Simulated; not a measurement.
# Li2B: one candidate of a structure search, part 3 of 3

The task: take a trial cell of Li2B to zero force and stress.

DFT PBE, scalar-relativistic, plane waves, PAW. Earlier steps stand in the parts before.

## Step 4: Final relaxation

The end of the coarse run is made exact in the group found at a tolerance of 0.06 Å and reduced to its primitive cell.

input.yaml

```yaml
crystal:
  lattice:
    - [4.0933915122, 0.0, 0.0]
    - [0.0, 4.0933915122, 0.0]
    - [0.0, 0.0, 2.1276003652]
  atoms:
    - { symbol: Li, position: [0.5, 0.0, 0.0] }
    - { symbol: Li, position: [0.0, 0.5, 0.0] }
    - { symbol: B, position: [0.0, 0.0, 0.5] }
basis:
  ecutwfc: 420
kpoints:
  mp_grid: { grid: [12, 12, 22] }
hamiltonian:
  xc: pbe
scf:
  occupations: { method: gaussian, width: 0.1 }
output:
  forces: true
  stress: true
  eigenvalues: true
relax:
  adjacent_minimum: "off"
  f_tol: 0.01
  max_steps: 80
  cell: { stress_tol: 0.05 }
```

Run with:

```console
$ dft run input.yaml --threads 1 --pin off --max-ram 2560MiB --backend cpu --events-out ev --progress --plain --runs-dir out
```

Log (excerpt; [...] marks lines left out):

```text
Warning: RAYON_NUM_THREADS=1 ignored (pool sized by the plan → 1); use --threads N
[...]
Pseudopotentials: kind: paw
Pseudopotential: Li, paw, valence charge 3, recommended cutoff 420 eV (normal), Li.paw
Pseudopotential: B, paw, valence charge 3, recommended cutoff 420 eV (normal), B.paw
Functional definition: PBE
[...]
Crystal: 3 atoms, lattice volume = 35.650 Å³
[...]
--- Relaxed structure (1 steps of the walk, 1 accepted, 1 SCFs on fresh bases) ---
  F+E_penalty+E_count = -563.94884043 eV   max|allowed force component| = 1.670e-29 eV/Å   (the final SCF, on the basis selected at the relaxed cell)
  cell:  # Å, volume = 35.6498 Å³
    - [4.0933915122, 0.0, 0.0]
    - [0.0, 4.0933915122, 0.0]
    - [0.0, 0.0, 2.1276003652]
  atoms:
    - { symbol: Li, position: [0.49999999999999994, 0.0, 0.0] }
    - { symbol: Li, position: [0.0, 0.49999999999999994, 0.0] }
    - { symbol: B, position: [0.0, 0.0, 0.49999999999999994] }
```

It took 16 s on 1 thread of Arm Neoverse V1, shared host; peak memory 0.4 GiB.

Step by step:

```csv
step,energy from step 1 (eV/cell),largest force component (eV/Å),pressure (GPa),volume (Å³)
1,0.0000,0.0000,-0.01,35.65
2,0.0000,0.0000,-0.01,35.65
```

Step 1 is the start. Step 2 repeats the geometry before it on a plane-wave basis chosen anew for that cell, so its energy need not be comparable with the rows above.

|  | before | after | change |
| --- | --- | --- | --- |
| a (Å) | 4.093 | 4.093 | 0.0 % |
| b (Å) | 4.093 | 4.093 | 0.0 % |
| c (Å) | 2.128 | 2.128 | 0.0 % |
| volume (Å³/atom) | 11.88 | 11.88 | 0.0 % |
| shortest distance (Å) | 2.128 | 2.128 | 0.0 % |
| space group (0.01 Å) | P4/mmm | P4/mmm | same |

The run keeps the 16 symmetry operations of the start, so it could not have lowered the symmetry.

## Step 5: Changed: ecutwfc 51.4 Ry

input.yaml: that of step 4 with these lines changed.

```diff
@@ -10,3 +10,3 @@
 basis:
-  ecutwfc: 420
+  ecutwfc: "51.4 Ry"
 kpoints:
@@ -19,8 +19,3 @@
   forces: true
+  eigenvalues: true
   stress: true
-  eigenvalues: true
-relax:
-  adjacent_minimum: "off"
-  f_tol: 0.01
-  max_steps: 80
-  cell: { stress_tol: 0.05 }
```

Run with:

```console
$ dft run input.yaml --threads 1 --pin off --max-ram 2560MiB --backend cpu --events-out ev --progress --plain --runs-dir out
```

Log:

```text
Warning: RAYON_NUM_THREADS=1 ignored (pool sized by the plan → 1); use --threads N
Engine: dft, aarch64-unknown-linux-gnu
Pseudopotentials: kind: paw
Pseudopotential: Li, paw, valence charge 3, recommended cutoff 420 eV (normal), Li.paw
Pseudopotential: B, paw, valence charge 3, recommended cutoff 420 eV (normal), B.paw
Functional definition: PBE
  parameter kappa = 0.804
  parameter beta = 0.06672455060314922
  exchange = pbe_x(kappa = kappa, mu = beta*pi^2/3)
  correlation = pbe_c(beta = beta)
Crystal: 3 atoms, lattice volume = 35.650 Å³
Basis set: ecut = 699.3326265218916 eV, 1505 PW (Γ), exchange–correlation on 72×72×40 points (8 copies of the dense FFT grid, shifted against one another)
Bands: 9, of which v1, the nominal top of the filled ones, is band 5 counted from 1 (4 counted from 0)
Symmetry: 16 space group operations
Space group: P4/mmm (ITA 123), of the structure as read, at distance tolerance 3.3e-5 Å
k-points: 336 of 3168
Non-local potential: Li, projectors of the file, l = 0: 3, l = 1: 2, l = 2: 1
Non-local potential: B, projectors of the file, l = 0: 2, l = 1: 2, l = 2: 1
PAW form: soft (Blöchl's): semilocal exchange-correlation on the pseudo side does not see the compensation charge
PAW one-centre angular grid: Li, 110 points (default); XC on 64 Gauss nodes
PAW one-centre angular grid: B, 110 points (default); XC on 64 Gauss nodes
Initial density: superposition of atomic densities (neutral atoms: chi_scale 0, normalization atom), corrected by the library's trained network
Initial wavefunctions: pseudopotential atomic-orbital guess
Functional: x = pbe(κ = 0.804, μ = 0.2195149727645171), c = pbe(β = 0.06672455060314922)
SCF iter   1: F=—  HF=-563.951017 eV  |F-HF|=—  |Δ(HF+E_count)|=         —  Δρ=2.29e-3  dr2=3.79e-3  ethr=1.77e-3  ⟨swp⟩=4.6  Hψ=17962  notcnv=0
preconditioner: auto → none  [metal: Δε(μ)=0.013 eV  Ē_g=9.105 eV  σ=0.100 eV  W_gap=0.08  n_scr=4 (ndim 8)  ℏωp=13.9 eV  f_vac=0.000  D(μ)=0.99/eV (n_scr^D=8)  sad-step TF]
SCF iter   2: F=—  HF=-563.950687 eV  |F-HF|=—  |Δ(HF+E_count)|=   3.30e-4  Δρ=1.53e-3  dr2=1.56e-3  ethr=4.21e-5  ⟨swp⟩=1.0  Hψ=5712  notcnv=0
SCF iter   3: F=—  HF=-563.950658 eV  |F-HF|=—  |Δ(HF+E_count)|=   2.93e-5  Δρ=1.92e-4  dr2=4.44e-5  ethr=1.73e-5  ⟨swp⟩=1.9  Hψ=3626  notcnv=0
SCF iter   4: F=—  HF=-563.950652 eV  |F-HF|=—  |Δ(HF+E_count)|=   5.03e-6  Δρ=5.22e-5  dr2=1.44e-6  ethr=4.94e-7  ⟨swp⟩=2.1  Hψ=3561  notcnv=0
iter 5 did not close the SCF: its close was put off for the readings that it lacked (scf_convergence_deferred on its scf_iter line)
SCF iter   5: F=-563.950652 eV  HF=-563.950652 eV  |F-HF|=1.17e-8  |Δ(HF+E_count)|=   1.70e-7  Δρ=6.41e-6  dr2=7.29e-9  ethr=1.60e-8  ⟨swp⟩=2.0  Hψ=3522  notcnv=0
SCF iter   6: F=-563.950652 eV  HF=-563.950652 eV  |F-HF|=5.53e-10  |Δ(HF+E_count)|=   1.34e-8  Δρ=1.18e-6  dr2=2.61e-10  ethr=8.10e-11  ⟨swp⟩=2.9  Hψ=10452  notcnv=0
SCF 1 converged in 6 iterations: F = -563.950652 eV  dr2 = 2.61e-10
SCF converged after 6 iterations
Free energy (F): -563.950652 eV
Harris-Foulkes:  -563.950652 eV  (|F-HF|=5.53e-10)
Internal energy: -563.945708 eV  (E = F + TS)
E sigma→0 (E₀):  -563.948180 eV
Entropy (-TS):   -0.004944 eV (-1.648 meV/atom)
Fermi energy:    3.257359 eV
--- Per-component energies (eV) ---
  E_band       = -169.591473
  E_kinetic    = 88.147846
  E_local      = -286.085280  (includes V_loc(G=0)·N_el)
  E_nonlocal   = -53.608908
  E_hartree    = 86.832017
  E_xc         = -52.062328
  E_vxc        = -63.833515  (∫ρ·V_xc dr)
  E_paw        = -120.566623  (= ΣΔE_a)
  E_vpaw       = -27.875565  (= ΣTr[D̂ρ^β])
  E_aug_tail   = -0.000100  (compensation charges beyond the density's cutoff)
  E_ewald      = -226.602332
  E_smearing   = -0.004944  (= −TS)
  E_closure    = 0.000000  (closes the sum)
  Σ components = -563.950652   (vs F -563.950652, Δ=0.00e0)
--- Forces (eV/Å), atoms counted from 1 ---
  atom   1  Li     0.00000000    -0.00000000     0.00000000
  atom   2  Li     0.00000000     0.00000000     0.00000000
  atom   3  B     -0.00000000    -0.00000000     0.00000000
  max |Σ_I F_I| component: 3.55e-30 eV/Å
--- Stress (GPa, compression-positive) ---
        0.015790       0.000000       0.000000
        0.000000       0.015790       0.000000
        0.000000       0.000000      -0.050318
  P = ⅓ Tr σ = -0.0062 GPa (-0.062 kbar)
--- Band table (eV; the first three rows and the last of 336) ---
  k-point 0: bands = ["-42.3262", "-42.2965", "-5.0984", "1.0725", "1.0725", "4.7529", "10.5629", "10.5629", "10.5785"]
  k-point 1: bands = ["-42.3219", "-42.2924", "-5.0493", "1.1362", "1.1362", "4.7994", "10.5563", "10.6252", "10.6252"]
  k-point 2: bands = ["-42.3096", "-42.2806", "-4.9023", "1.3270", "1.3270", "4.9359", "10.4897", "10.8111", "10.8111"]
  k-point 335: bands = ["-42.1050", "-42.1050", "0.4241", "2.8462", "4.1938", "4.1938", "9.9433", "11.1970", "12.8745"]
```

Run time: 12 s. Hardware: 1 thread of Arm Neoverse V1, shared host; peak memory 0.49 GiB.

```csv
run,ending,energy change,pressure (GPa),gap (eV),force (eV/Å),cycles,time
step 4,converged,0,0.0,0.00,0.00,-,16 s
variant,converged,-0.6 meV/atom,0.0,0.00,0.00,6,12 s
```

Changing the cutoff moves the energy by -0.6 meV/atom. More plane waves (699.333 against 420 eV) lower the energy, so the reference carries about that much basis error.

## Step 6: Outcome

The summary covers parts 1 to 3. Changes of volume or cell count from the first structure of part 1.

| quantity | value |
| --- | --- |
| symmetry at the end (tolerance 0.05 Å) | space group P4/mmm (No. 123) |
| conventional cell | a = 4.093 Å, b = 4.093 Å, c = 2.128 Å, α = 90.00°, β = 90.00°, γ = 90.00° |
| volume | 11.88 Å³/atom |
| energy over the elements | +0.45 eV/atom |
| gap on the mesh | none (metal) |

The space group P4/mmm (No. 123) is kept, and the volume per atom grows by 3.6 % from the first guess. The formation energy is positive, so the separate elements lie lower. No finished test with a distortion of lower symmetry is shown, so the end may be a saddle point.
